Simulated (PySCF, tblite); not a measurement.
# C8H14NP: geometry, infrared bands and NMR shifts

Wanted: the infrared bands and NMR shifts of C8H14NP (`C1=CP(N2CCCC2)CC1`), by calculation.

Programs: tblite 0.8.0 and PySCF 2.14.0, with density-fitted response routines of our own. Each step states its level of theory. These are calculated values for one molecule in the gas phase, unless marked as measured. Atoms are numbered from 0 throughout.

**1. The starting structure**

24 atoms, charge 0, multiplicity 1; geometry from: force field or distance geometry start.

Bonds of the start (Å): C0–C1 1.33, C1–P2 1.86, P2–N3 1.78, N3–C4 1.40, C4–C5 1.52, C5–C6 1.52, C6–C7 1.51, P2–C8 1.90, C8–C9 1.50, C9–C0 1.46, C7–N3 1.43, C0–H10 1.11, C1–H11 1.07, C4–H12 1.13, C4–H13 1.10, C5–H14 1.12, C5–H15 1.08, C6–H16 1.12, C6–H17 1.09, C7–H18 1.12, C7–H19 1.11, C8–H20 1.11, C8–H21 1.10, C9–H22 1.13, C9–H23 1.13.

**2. Optimising the geometry with GFN2-xTB**

The job: settings as JSON, then the geometry in Å.

```
{"job": {"kind": "relax", "xc": "GFN2-xTB", "basis": "xTB"}, "charge": 0, "multiplicity": 1}
C      2.586300    -1.219100    -0.657700
C      1.352100    -1.003300    -1.112800
P      0.896700     0.733100    -0.632000
N     -0.617300     0.585500     0.290700
C     -1.675100     1.450100    -0.025300
C     -2.853000     0.525600    -0.297000
C     -2.561500    -0.551500     0.732300
C     -1.083500    -0.749600     0.494400
C      2.234700     0.808100     0.709000
C      3.221000    -0.111800     0.048900
H      3.077400    -2.196900    -0.815900
H      0.726300    -1.691400    -1.633100
H     -1.949200     2.049300     0.896800
H     -1.497400     2.177500    -0.830900
H     -3.819600     1.028400    -0.038800
H     -2.851800     0.135400    -1.305800
H     -2.654700    -0.122100     1.759100
H     -3.167900    -1.451500     0.605800
H     -0.561500    -1.211200     1.373900
H     -0.969200    -1.434600    -0.368600
H      2.593600     1.857200     0.820900
H      1.834200     0.372700     1.635600
H      3.977400    -0.441000     0.817100
H      3.750300     0.480900    -0.758000
```

The run is started by

```
OMP_NUM_THREADS=1 python probes_run.py task.json out
```

The driver reads the jobs from task.json and runs them one after another.

Output:

```text
step      E/eV     max force
  0    -807.62439    3.545
  1    -808.02364    0.980
  2    -808.08949    0.775
  3    -808.16265    0.756
  4    -808.20275    0.359
  5    -808.21703    0.328
  6    -808.22894    0.302
  7    -808.24254    0.278
  8    -808.25442    0.257
  9    -808.26348    0.248
 10    -808.27000    0.154
 11    -808.27552    0.152
 12    -808.28104    0.181
 13    -808.28698    0.226
 14    -808.29277    0.184
 15    -808.29748    0.141
 16    -808.30095    0.163
 17    -808.30399    0.162
 18    -808.30751    0.141
 19    -808.31184    0.159
 20    -808.31674    0.160
 21    -808.32174    0.145
 22    -808.32665    0.194
 23    -808.33147    0.188
 24    -808.33617    0.153
 25    -808.34036    0.126
 26    -808.34347    0.089
 27    -808.34558    0.088
 28    -808.34711    0.078
 29    -808.34823    0.064
 30    -808.34897    0.047
 31    -808.34952    0.046
 32    -808.35009    0.059
 33    -808.35076    0.062
 34    -808.35139    0.054
 35    -808.35189    0.048
 36    -808.35240    0.045
 37    -808.35310    0.061
 38    -808.35406    0.065
 39    -808.35511    0.071
 40    -808.35604    0.054
 41    -808.35689    0.081
 42    -808.35789    0.112
 43    -808.35920    0.111
 44    -808.36067    0.088
 45    -808.36211    0.075
 46    -808.36357    0.081
 47    -808.36521    0.117
 48    -808.36682    0.124
 49    -808.36859    0.103
 50    -808.37033    0.082
 51    -808.37200    0.109
 52    -808.37332    0.122
 53    -808.37531    0.103
 54    -808.37683    0.089
 55    -808.37832    0.076
 56    -808.37970    0.102
 57    -808.38079    0.091
 58    -808.38181    0.066
 59    -808.38263    0.054
 60    -808.38343    0.056
 61    -808.38395    0.053
 62    -808.38468    0.045
 63    -808.38538    0.050
 64    -808.38617    0.062
 65    -808.38682    0.057
 66    -808.38729    0.039
 67    -808.38764    0.039
 68    -808.38798    0.045
 69    -808.38836    0.050
 70    -808.38873    0.053
 71    -808.38908    0.052
 72    -808.38943    0.044
 73    -808.38986    0.050
 74    -808.39040    0.063
 75    -808.39104    0.067
 76    -808.39176    0.070
 77    -808.39263    0.057
 78    -808.39335    0.059
 79    -808.39428    0.065
 80    -808.39518    0.071
 81    -808.39607    0.062
 82    -808.39686    0.080
 83    -808.39771    0.088
 84    -808.39866    0.081
 85    -808.39956    0.085
 86    -808.40052    0.064
 87    -808.40144    0.059
 88    -808.40207    0.069
 89    -808.40294    0.072
 90    -808.40412    0.069
 91    -808.40547    0.074
 92    -808.40690    0.071
 93    -808.40841    0.075
 94    -808.40987    0.076
 95    -808.41110    0.081
 96    -808.41205    0.087
 97    -808.41327    0.089
 98    -808.41496    0.085
 99    -808.41741    0.097
100    -808.41889    0.101
101    -808.42024    0.103
102    -808.42158    0.073
103    -808.42303    0.098
104    -808.42483    0.087
105    -808.42630    0.105
106    -808.42800    0.081
107    -808.42902    0.091
108    -808.43040    0.104
109    -808.43118    0.075
110    -808.43164    0.145
111    -808.43229    0.045
112    -808.43268    0.036
113    -808.43328    0.051
114    -808.43372    0.039
115    -808.43415    0.045
116    -808.43453    0.041
117    -808.43489    0.047
118    -808.43535    0.051
119    -808.43586    0.045
120    -808.43627    0.042
121    -808.43657    0.045
122    -808.43684    0.036
123    -808.43709    0.032
124    -808.43731    0.031
125    -808.43746    0.021
126    -808.43762    0.025
127    -808.43775    0.024
128    -808.43787    0.021
129    -808.43797    0.028
130    -808.43810    0.031
131    -808.43828    0.027
132    -808.43848    0.030
133    -808.43866    0.031
134    -808.43879    0.025
135    -808.43889    0.019
136    -808.43899    0.019
137    -808.43910    0.021
138    -808.43922    0.025
139    -808.43936    0.025
140    -808.43953    0.028
141    -808.43974    0.027
142    -808.43996    0.035
143    -808.44019    0.042
144    -808.44051    0.046
145    -808.44106    0.052
146    -808.44201    0.070
147    -808.44325    0.099
148    -808.44478    0.074
149    -808.44604    0.066
150    -808.44690    0.050
151    -808.44744    0.053
152    -808.44814    0.086
153    -808.44814    0.104
154    -808.44884    0.033
155    -808.44903    0.030
156    -808.44938    0.028
157    -808.44954    0.027
158    -808.44971    0.023
159    -808.44980    0.019
160    -808.44989    0.018
161    -808.44996    0.022
162    -808.45003    0.014
163    -808.45007    0.013
164    -808.45011    0.014
165    -808.45015    0.013
166    -808.45018    0.018
167    -808.45022    0.014
168    -808.45026    0.015
169    -808.45032    0.016
170    -808.45040    0.019
171    -808.45050    0.022
172    -808.45061    0.026
173    -808.45074    0.026
174    -808.45096    0.028
175    -808.45137    0.043
176    -808.45184    0.067
177    -808.45270    0.116
178    -808.45379    0.078
179    -808.45557    0.077
180    -808.45541    0.098
181    -808.45703    0.073
182    -808.45807    0.077
183    -808.45926    0.066
184    -808.46046    0.097
185    -808.46076    0.085
186    -808.46169    0.043
187    -808.46226    0.054
188    -808.46275    0.052
189    -808.46312    0.033
190    -808.46335    0.026
191    -808.46354    0.025
192    -808.46369    0.025
193    -808.46379    0.023
194    -808.46388    0.032
195    -808.46395    0.019
196    -808.46404    0.016
197    -808.46411    0.013
198    -808.46418    0.019
199    -808.46427    0.020
200    -808.46437    0.017
201    -808.46446    0.017
202    -808.46452    0.018
203    -808.46457    0.018
204    -808.46464    0.025
205    -808.46471    0.023
206    -808.46478    0.021
207    -808.46482    0.015
208    -808.46486    0.012
209    -808.46489    0.010
210    -808.46492    0.009
```

The steps of the relaxation: (not every step is listed)

```tsv
step	energy from step 0 (eV)	largest force (eV/Å)
0	0.0000	3.5454
1	-0.3993	0.9796
2	-0.4651	0.7747
3	-0.5383	0.7562
4	-0.5784	0.3587
5	-0.5926	0.3284
6	-0.6046	0.3017
7	-0.6182	0.2780
8	-0.6300	0.2566
27	-0.7212	0.0884
46	-0.7392	0.0812
65	-0.7624	0.0565
84	-0.7743	0.0814
103	-0.7986	0.0976
122	-0.8125	0.0357
141	-0.8154	0.0271
160	-0.8255	0.0180
179	-0.8312	0.0772
198	-0.8398	0.0188
205	-0.8403	0.0229
206	-0.8404	0.0208
207	-0.8404	0.0151
208	-0.8405	0.0121
209	-0.8405	0.0099
210	-0.8405	0.0093
```

Close pairs (by a distance rule), those that changed most:

```tsv
bond	before (Å)	after (Å)	change (Å)
P2–N3	1.779	1.716	-0.063
N3–C4	1.402	1.452	+0.050
C9–H23	1.132	1.093	-0.039
C4–H12	1.133	1.097	-0.037
C0–C9	1.459	1.496	+0.037
C8–C9	1.502	1.535	+0.033
C6–C7	1.510	1.543	+0.033
C9–H22	1.127	1.095	-0.033
```

The final coordinates are the input of the step that follows.

**3. Harmonic vibrations with GFN2-xTB**

The job: settings as JSON, then the geometry in Å.

```
{"job": {"kind": "ir", "xc": "GFN2-xTB", "basis": "xTB"}, "charge": 0, "multiplicity": 1}
C      1.980944    -1.286689    -0.806920
C      0.956811    -0.633901    -1.336435
P      0.762602     1.091787    -0.756822
N     -0.474955     1.009548     0.428648
C     -1.779434     1.521046     0.047047
C     -2.574560     0.287877    -0.393541
C     -2.017563    -0.831704     0.500922
C     -0.765099    -0.214394     1.158313
C      2.241421     0.852685     0.373681
C      2.834663    -0.548927     0.174614
H      2.240371    -2.308717    -1.049987
H      0.287195    -1.049313    -2.074047
H     -2.244936     1.975642     0.929647
H     -1.686318     2.278083    -0.731343
H     -3.647589     0.423949    -0.274796
H     -2.363608     0.079040    -1.443289
H     -2.739806    -1.134121     1.258194
H     -1.755529    -1.710430    -0.087542
H     -0.982471     0.056304     2.198157
H      0.089401    -0.890311     1.147724
H      2.979496     1.622431     0.142824
H      1.905506     1.018552     1.398498
H      2.886469    -1.102785     1.117399
H      3.855256    -0.485890    -0.212221
```

Output:

```text
mode    cm-1     km/mol
  1      29.3      0.29
  2      59.3      0.42
  3      73.9      0.06
  4      98.1      0.37
  5     172.0      0.08
  6     198.1      0.48
  7     304.6      0.09
  8     329.2      1.86
  9     408.5      3.17
 10     506.9      3.61
 11     544.0     33.84
 12     622.8      4.00
 13     630.4     15.09
 14     695.4      2.32
 15     718.0     15.33
 16     725.2     51.24
 17     766.4     14.19
 18     776.4     10.58
 19     826.1      0.99
 20     872.7      0.51
 21     886.6      1.88
 22     941.7      5.01
 23     956.8      0.97
 24     959.0      1.73
 25     969.1     40.40
 26     990.9      0.51
 27    1017.5     62.51
 28    1050.2     11.54
 29    1091.8      5.73
 30    1095.4     10.17
 31    1110.5      0.93
 32    1120.2      4.08
 33    1147.9     17.17
 34    1173.8      4.20
 35    1186.7      5.27
 36    1188.3      1.86
 37    1210.5      2.80
 38    1210.8      2.35
 39    1250.3     12.19
 40    1267.3      1.94
 41    1287.4      1.56
 42    1292.0      1.42
 43    1299.3      2.14
 44    1307.7      0.83
 45    1312.2     19.98
 46    1446.9      0.77
 47    1469.2      0.29
 48    1477.8      3.66
 49    1479.5      1.81
 50    1482.9      0.24
 51    1502.6      1.41
 52    1653.0     20.14
 53    2909.0     19.20
 54    2912.2     89.40
 55    2926.8     27.51
 56    2959.4     37.75
 57    2970.6     34.10
 58    2980.7      5.14
 59    2983.4     19.93
 60    2993.6     18.69
 61    2998.6     50.09
 62    3001.5     45.76
 63    3008.1     46.08
 64    3017.1     62.19
 65    3043.8     54.35
 66    3075.2     39.29
```

The strongest bands and the atoms that carry them (share of the mass-weighted mode):

```tsv
cm⁻¹	km/mol	atoms
725	51.2	H10 19 %, H11 18 %
1018	62.5	N3 32 %
2912	89.4	H12 77 %, H18 15 %
2999	50.1	H13 40 %, H19 29 %, H15 12 %, H17 10 %
3002	45.8	H16 38 %, H19 34 %, H15 11 %
3008	46.1	H17 49 %, H16 23 %, H19 15 %
3017	62.2	H14 78 %, H16 12 %
3044	54.4	H10 87 %
```

**4. Chemical shifts: PBE0/pcSseg-1**

Same as in step 3 but for these lines:

```diff
@@ -1,2 +1,2 @@
-{"job": {"kind": "ir", "xc": "GFN2-xTB", "basis": "xTB"}, "charge": 0, "multiplicity": 1}
+{"job": {"kind": "nmr", "xc": "PBE0", "basis": "pcSseg-1"}, "charge": 0, "multiplicity": 1}
 C      1.980944    -1.286689    -0.806920
```

With the program's defaults for keys left out, this is: GIAO PBE0/pcSseg-1 NMR shielding, non-relativistic, gas phase.

Output:

```text
coarse grid: 20056 points
cycle   1  E = -708.6113035578  dE =  1.420e+00  |g| = 4.616e-01  |ddm| = 4.526e+00
cycle   2  E = -708.5972784295  dE =  1.403e-02  |g| = 5.309e-01  |ddm| = 9.652e-01
cycle   3  E = -708.6677019536  dE = -7.042e-02  |g| = 7.106e-02  |ddm| = 5.614e-01
cycle   4  E = -708.6685246894  dE = -8.227e-04  |g| = 3.468e-02  |ddm| = 9.572e-02
cycle   5  E = -708.6687783278  dE = -2.536e-04  |g| = 1.214e-02  |ddm| = 4.383e-02
cycle   6  E = -708.6688149309  dE = -3.660e-05  |g| = 2.476e-03  |ddm| = 1.574e-02
cycle   7  E = -708.6688163262  dE = -1.395e-06  |g| = 6.264e-04  |ddm| = 3.047e-03
final grid: 187792 points
cycle   8  E = -708.7302681869  dE = -6.473e-05  |g| = 1.022e-02  |ddm| = 4.928e-02
cycle   9  E = -708.7302543685  dE =  1.382e-05  |g| = 1.276e-02  |ddm| = 2.054e-02
cycle  10  E = -708.7302953070  dE = -4.094e-05  |g| = 6.079e-04  |ddm| = 1.191e-02
cycle  11  E = -708.7302953812  dE = -7.419e-08  |g| = 2.451e-04  |ddm| = 1.010e-03
cycle  12  E = -708.7302953930  dE = -1.182e-08  |g| = 9.412e-05  |ddm| = 3.028e-04
cycle  13  E = -708.7302953948  dE = -1.763e-09  |g| = 3.245e-05  |ddm| = 1.328e-04
cycle  14  E = -708.7302953950  dE = -2.501e-10  |g| = 5.188e-06  |ddm| = 3.702e-05
converged SCF energy = -708.7302953950

GIAO shielding tensors (ppm)
atom      isotropic    diamagn.    paramagn.     s11        s22        s33       span
  0 C       35.484     256.025    -220.540    -73.110     42.046    137.516    210.626
  1 C       46.690     262.030    -215.340    -55.176     50.431    144.815    199.991
  2 P      246.294     966.728    -720.434    201.746    257.953    279.184     77.438
  3 N      188.035     329.069    -141.033    154.420    177.328    232.358     77.938
  4 C      128.123     245.820    -117.697     94.246    122.019    168.104     73.859
  5 C      156.916     250.537     -93.621    131.695    163.991    175.061     43.366
  6 C      160.508     249.626     -89.118    132.080    171.171    178.272     46.193
  7 C      138.156     247.070    -108.914    103.621    139.079    171.769     68.147
  8 C      156.086     255.830     -99.744    124.442    163.609    180.207     55.765
  9 C      149.102     249.414    -100.312    125.398    150.672    171.237     45.838
 10 H       25.065      31.460      -6.394     22.920     24.582     27.695      4.776
 11 H       25.709      33.568      -7.859     23.359     25.632     28.137      4.778
 12 H       28.820      29.783      -0.964     22.706     26.979     36.774     14.069
 13 H       28.372      30.228      -1.856     23.878     27.277     33.959     10.082
 14 H       30.062      29.251       0.811     25.031     26.989     38.165     13.134
 15 H       30.395      31.325      -0.929     26.999     27.676     36.512      9.513
 16 H       30.237      30.404      -0.167     24.693     27.527     38.491     13.798
 17 H       30.317      31.868      -1.550     25.949     28.573     36.429     10.480
 18 H       28.961      31.475      -2.514     22.590     27.404     36.888     14.297
 19 H       28.736      33.481      -4.745     23.687     30.031     32.490      8.803
 20 H       29.371      31.082      -1.711     23.635     28.185     36.292     12.657
 21 H       30.071      33.106      -3.036     26.087     29.611     34.514      8.427
 22 H       28.794      30.101      -1.308     24.591     26.663     35.127     10.536
 23 H       29.218      28.521       0.697     23.792     27.210     36.653     12.862
```

It took 52 s on 1 thread of Arm Neoverse V2, shared host; peak memory 1.1 GiB.

Shifts follow as δ = σ(reference) − σ, with reference shieldings (ppm) from runs at the same level and on the same kind of geometry: 1H TMS 31.72, 13C TMS 186.9, 15N NH3 267.7, 31P H3PO4 318.4. The references are single molecules in the gas phase, so shifts against H2O, NH3 or PH3 are not on the usual liquid scales. Atoms listed in one row are averaged.

```tsv
atoms	environment	σ (ppm)	δ (ppm)	δ scaled to CDCl3
C0	alkene CH	35.5	151.4	145.9
C1	alkene CH	46.7	140.2	135.0
C4, C7	sp3 CH2 bonded to N	133.1	53.8	50.6
C9	allylic sp3 CH2	149.1	37.8	35.0
C8	sp3 CH2 bonded to P	156.1	30.8	28.2
C5, C6	sp3 CH2 in a ring	158.7	28.2	25.6
H10	hydrogen on an alkene CH	25.07	6.65	6.38
H11	hydrogen on an alkene CH	25.71	6.01	5.77
H12, H13, H18, H19	hydrogen on an sp3 CH2 bonded to N	28.72	2.99	2.93
H22, H23	hydrogen on an allylic sp3 CH2	29.01	2.71	2.66
H20, H21	hydrogen on an sp3 CH2 bonded to P	29.72	2.00	1.99
H14, H15, H16, H17	hydrogen on an sp3 CH2 in a ring	30.25	1.46	1.49
P2	phosphorus bonded to 2 C, N, in a 5-membered ring	246.3	72.1	–
N3	nitrogen bonded to 2 C, P, in a 5-membered ring	188.0	79.7	–
```

The scaled column applies a straight-line fit of computed shieldings to shifts measured in CDCl3 (root-mean-square error 0.16 ppm for H, 1.9 ppm for C).

Charges from the same density, by scheme (e):

```tsv
atoms	Mulliken	IAO	Hirshfeld	ESP fit
C0	-0.12	-0.13	-0.04	-0.04
C1	-0.39	-0.39	-0.12	-0.18
P2	0.63	0.60	0.17	-0.18
N3	-0.73	-0.45	-0.14	-0.25
C4, C7	-0.01	-0.16	-0.03	0.06
C5, C6	-0.24	-0.28	-0.08	-0.09
C8	-0.48	-0.46	-0.12	0.08
C9	-0.17	-0.27	-0.07	-0.04
```

Mayer bond orders: C0–C1 1.85, C1–P2 0.95, P2–N3 0.92, N3–C4 0.96, C4–C5 1.03, C5–C6 1.04, C6–C7 1.03, P2–C8 0.96, C8–C9 1.00, C9–C0 1.04, C7–N3 0.94.

Ring of atoms C0, C1, P2, C8, C9: NICS(0) -3.8, NICS(1) -4.1, NICS(1)zz -6.4 ppm.

Ring of atoms N3, C4, C5, C6, C7: NICS(0) -7.6, NICS(1) -4.6, NICS(1)zz -7.7 ppm.

**5. Results**

```
                                 quantity                                     value
strongest single infrared mode (GFN2-xTB)                      2912 cm⁻¹, 89 km/mol
             zero-point energy (GFN2-xTB)                            128.6 kcal/mol
   13C shifts against TMS (PBE0/pcSseg-1)  151.4, 140.2, 53.8, 37.8, 30.8, 28.2 ppm
    1H shifts against TMS (PBE0/pcSseg-1)    6.65, 6.01, 2.99, 2.71, 2.00, 1.46 ppm
 31P shifts against H3PO4 (PBE0/pcSseg-1)                                  72.1 ppm
   15N shifts against NH3 (PBE0/pcSseg-1)                                  79.7 ppm
```

**Reading.** The optimisation took 210 steps and gained 0.841 eV; among the bonded pairs, P2–N3 changed most, from 1.779 to 1.716 Å. No mode is imaginary among the 66: a minimum at this level. GFN2-xTB is a fitted tight-binding method: band positions and strengths are rough. Its intensities can rank the bands wrongly.
